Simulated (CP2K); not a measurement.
**C2H5BF (SMILES [CH2]B(C)F) at MNDO**

What is the vertical ionisation energy of C2H5BF at MNDO? 

Program for the calculation: CP2K 2026.2.

2 further runs of the same task are left out: 2 set aside as unsound or not needed.

### Step 1. Starting point

C2H5BF: 9 atoms, total charge 0, spin state doublet. As SMILES, `[CH2]B(C)F`. The shape is that of a GFN2-xTB optimisation. This is one conformer, not always the lowest.

Bond lengths: C1–B2 1.519 Å, B2–C3 1.583 Å, B2–F4 1.340 Å, C1–H5 1.078 Å, C1–H6 1.077 Å, C3–H7 1.087 Å, C3–H8 1.090 Å, C3–H9 1.087 Å. Some angles: C1–B2–C3 124.3°, C1–B2–F4 117.3°, C3–B2–F4 118.3°, B2–C1–H5 122.4°, B2–C1–H6 123.3°, B2–C3–H7 112.7°, B2–C3–H8 110.0°, B2–C3–H9 112.0°, H5–C1–H6 114.3°, H7–C3–H8 106.6°.

### Step 2. The energy at MNDO

qs.inp

```
&GLOBAL
   PROJECT qs
   RUN_TYPE ENERGY
   PRINT_LEVEL MEDIUM
&END GLOBAL

&FORCE_EVAL
   METHOD Quickstep
   &DFT
      CHARGE 0
      MULTIPLICITY 2
      UNRESTRICTED_KOHN_SHAM T
      &QS
         METHOD MNDO
         EPS_DEFAULT 1.0E-10
         &SE
            &COULOMB
               CUTOFF [angstrom] 50
               RC_RANGE [angstrom] 0
            &END COULOMB
            &EXCHANGE
               CUTOFF [angstrom] 50
               RC_RANGE [angstrom] 0
            &END EXCHANGE
         &END SE
      &END QS
      ! no periodic images
      &POISSON
         PERIODIC NONE
         POISSON_SOLVER ANALYTIC
      &END POISSON
      ! SCF settings
      &SCF
         SCF_GUESS ATOMIC
         EPS_SCF 1.0E-06
         MAX_SCF 80
         ADDED_MOS 2
         &DIAGONALIZATION
            ALGORITHM STANDARD
         &END DIAGONALIZATION
         &MIXING
            METHOD DIRECT_P_MIXING
            ALPHA 0.4
         &END MIXING
      &END SCF
      &PRINT
         &MOMENTS
            PERIODIC F
            REFERENCE COM
            MAX_MOMENT 1
         &END MOMENTS
         &MO ON
            ENERGIES T
            OCCUPATION_NUMBERS T
            NDIGITS 6
            &EACH
               QS_SCF 0
            &END EACH
            ADD_LAST NUMERIC
         &END MO
         &HIRSHFELD OFF
         &END HIRSHFELD
      &END PRINT
   &END DFT
   &SUBSYS
      ! vacuum box
      &CELL
         ABC [angstrom] 10.1 11.7 11.4
         PERIODIC NONE
      &END CELL
      &COORD
         UNIT bohr
         C     -0.9959235     2.2365665    -1.5327380
         B      0.2040904    -0.3162079    -0.9997596
         C      0.5727004    -1.4691865     1.7350520
         F      1.0311102    -1.6488238    -2.9875814
         H     -1.2189111     2.9634685    -3.4225019
         H     -1.6980134     3.4680821    -0.0734914
         H     -0.9270052    -0.9303500     3.0301003
         H      2.3337173    -0.7843308     2.5551932
         H      0.6982349    -3.5192370     1.6957268
      &END COORD
      &TOPOLOGY
         &CENTER_COORDINATES
         &END CENTER_COORDINATES
      &END TOPOLOGY
   &END SUBSYS
&END FORCE_EVAL
```

Started as:

```sh
OMP_NUM_THREADS=1 cp2k.psmp qs.inp > qs.out
```

The log of the run (excerpt; [...] marks lines left out):

```text
CP2K| version string:                                       CP2K version 2026.2
[...]
 GLOBAL| Method name                                                        CP2K
[...]
 GLOBAL| Run type                                                         ENERGY
[...]
                             - Atoms:                                          9
[...]
                             - Spherical basis functions:                     21
[...]
 Number of electrons:                                                         12
[...]
     1 P_Mix/Diag. 0.40E+00    0.0     0.42957312       -25.9307626636 -2.59E+01
[...]
    15 DIIS/Diag.  0.12E-06    0.0     0.00000024       -32.2660249540 -7.34E-12
  *** SCF run converged in    15 steps ***
  Core-core repulsion energy [eV]:                           1329.38217016194835
  Core Hamiltonian energy [eV]:                             -1403.03604173492340
  Two-electron integral energy [eV]:                        -1608.69863795047536
  Electronic energy [eV]:                                   -2207.38536071016097
  Total energy [eV]:                                         -878.00319054821261
  Atomic reference energy [eV]:                               874.35374361627737
  Heat of formation [kcal/mol]:                               -84.15825220171033
[...]
 SE_DIPOLE| Moment [Debye]          0.47986518      -0.95216539      -1.02213487
 SE_DIPOLE| Derivative [a.u.]       0.00000000       0.00000000       0.00000000
 ENERGY| Total FORCE_EVAL ( QS ) energy [hartree]            -32.266024953988769
[...]
```

Run time: 0.47 s. Hardware: 1 thread of Arm Neoverse N1, shared host; peak memory 0.13 GiB.

### Step 3. The singlet cation

job.inp

```
&GLOBAL
  PROJECT job
  RUN_TYPE ENERGY
  PRINT_LEVEL MEDIUM
&END GLOBAL

&FORCE_EVAL
  METHOD QUICKSTEP
  &DFT
    CHARGE 1
    MULTIPLICITY 1
    # Quickstep
    &QS
      METHOD MNDO
      EPS_DEFAULT 1.0E-10
      &SE
        &COULOMB
          CUTOFF [angstrom] 50
          RC_RANGE [angstrom] 0
        &END COULOMB
        &EXCHANGE
          CUTOFF [angstrom] 50
          RC_RANGE [angstrom] 0
        &END EXCHANGE
      &END SE
    &END QS
    # isolated system
    &POISSON
      PERIODIC NONE
      POISSON_SOLVER ANALYTIC
    &END POISSON
    # self-consistent field
    &SCF
      SCF_GUESS ATOMIC
      EPS_SCF 1.0E-06
      MAX_SCF 150
      ADDED_MOS 2
      &DIAGONALIZATION
        ALGORITHM STANDARD
      &END DIAGONALIZATION
      &MIXING
        METHOD DIRECT_P_MIXING
        ALPHA 0.4
      &END MIXING
    &END SCF
    # extra output
    &PRINT
      &MOMENTS
        PERIODIC F
        REFERENCE COM
        MAX_MOMENT 1
      &END MOMENTS
      &MO ON
        ENERGIES T
        OCCUPATION_NUMBERS T
        NDIGITS 6
        &EACH
          QS_SCF 0
        &END EACH
        ADD_LAST NUMERIC
      &END MO
      &HIRSHFELD OFF
      &END HIRSHFELD
    &END PRINT
  &END DFT
  # structure
  &SUBSYS
    &CELL
      ABC [angstrom] 10.1 11.7 11.4
      PERIODIC NONE
    &END CELL
    &COORD
      UNIT bohr
      C     -0.9959235     2.2365665    -1.5327380
      B      0.2040904    -0.3162079    -0.9997596
      C      0.5727004    -1.4691865     1.7350520
      F      1.0311102    -1.6488238    -2.9875814
      H     -1.2189111     2.9634685    -3.4225019
      H     -1.6980134     3.4680821    -0.0734914
      H     -0.9270052    -0.9303500     3.0301003
      H      2.3337173    -0.7843308     2.5551932
      H      0.6982349    -3.5192370     1.6957268
    &END COORD
    &TOPOLOGY
      &CENTER_COORDINATES
      &END CENTER_COORDINATES
    &END TOPOLOGY
  &END SUBSYS
&END FORCE_EVAL
```

Started as:

```sh
OMP_NUM_THREADS=1 cp2k.psmp -i job.inp -o job.out
```

The log of the run (excerpt; [...] marks lines left out):

```text
CP2K| version string:                                       CP2K version 2026.2
[...]
 GLOBAL| Method name                                                        CP2K
[...]
 GLOBAL| Run type                                                         ENERGY
[...]
                             - Atoms:                                          9
[...]
                             - Spherical basis functions:                     21
[...]
 Number of electrons:                                                         22
[...]
     1 P_Mix/Diag. 0.40E+00    0.0     0.85351552       -25.4667627152 -2.55E+01
[...]
    16 DIIS/Diag.  0.23E-06    0.0     0.00000036       -31.8995710277 -6.66E-12
  *** SCF run converged in    16 steps ***
  Core-core repulsion energy [eV]:                           1329.38217016194835
  Core Hamiltonian energy [eV]:                             -1367.22818847405460
  Two-electron integral energy [eV]:                        -1660.37090756211069
  Electronic energy [eV]:                                   -2197.41364225511006
  Total energy [eV]:                                         -868.03147209316148
  Atomic reference energy [eV]:                               874.35374361627737
  Heat of formation [kcal/mol]:                               145.79505641638255
[...]
 SE_DIPOLE| Moment [Debye]          2.79176599      -5.87336731      -0.55987990
 SE_DIPOLE| Derivative [a.u.]       0.00000000       0.00000000       0.00000000
 ENERGY| Total FORCE_EVAL ( QS ) energy [hartree]            -31.899571027660855
[...]
```

Wall time 0.42 s (1 thread of Arm Neoverse N1, shared host); peak memory 0.13 GiB.

### Step 4. Outcome

Level: MNDO.

| quantity | value |
| --- | --- |
| doublet C2H5BF: total energy | -32.26602 Eh |
| doublet C2H5BF: dipole moment | 1.48 D |
| doublet C2H5BF: HOMO energy (highest over α and β) | -10.36 eV |
| doublet C2H5BF: LUMO energy (lowest over α and β) | -0.63 eV |
| doublet C2H5BF: heat of formation | -84.2 kcal/mol |
| singlet cation: total energy | -31.89957 Eh |
| singlet cation: HOMO energy | -18.19 eV |
| singlet cation: LUMO energy | -9.56 eV |
| singlet cation: HOMO–LUMO gap | 8.63 eV |
| singlet cation: heat of formation | 145.8 kcal/mol |
| vertical ionisation energy (to the singlet cation) | 9.972 eV |

What this shows: Removing an electron at fixed nuclei costs 9.97 eV (962 kJ/mol). Only the singlet of the ionised species was computed; a triplet could lie lower.
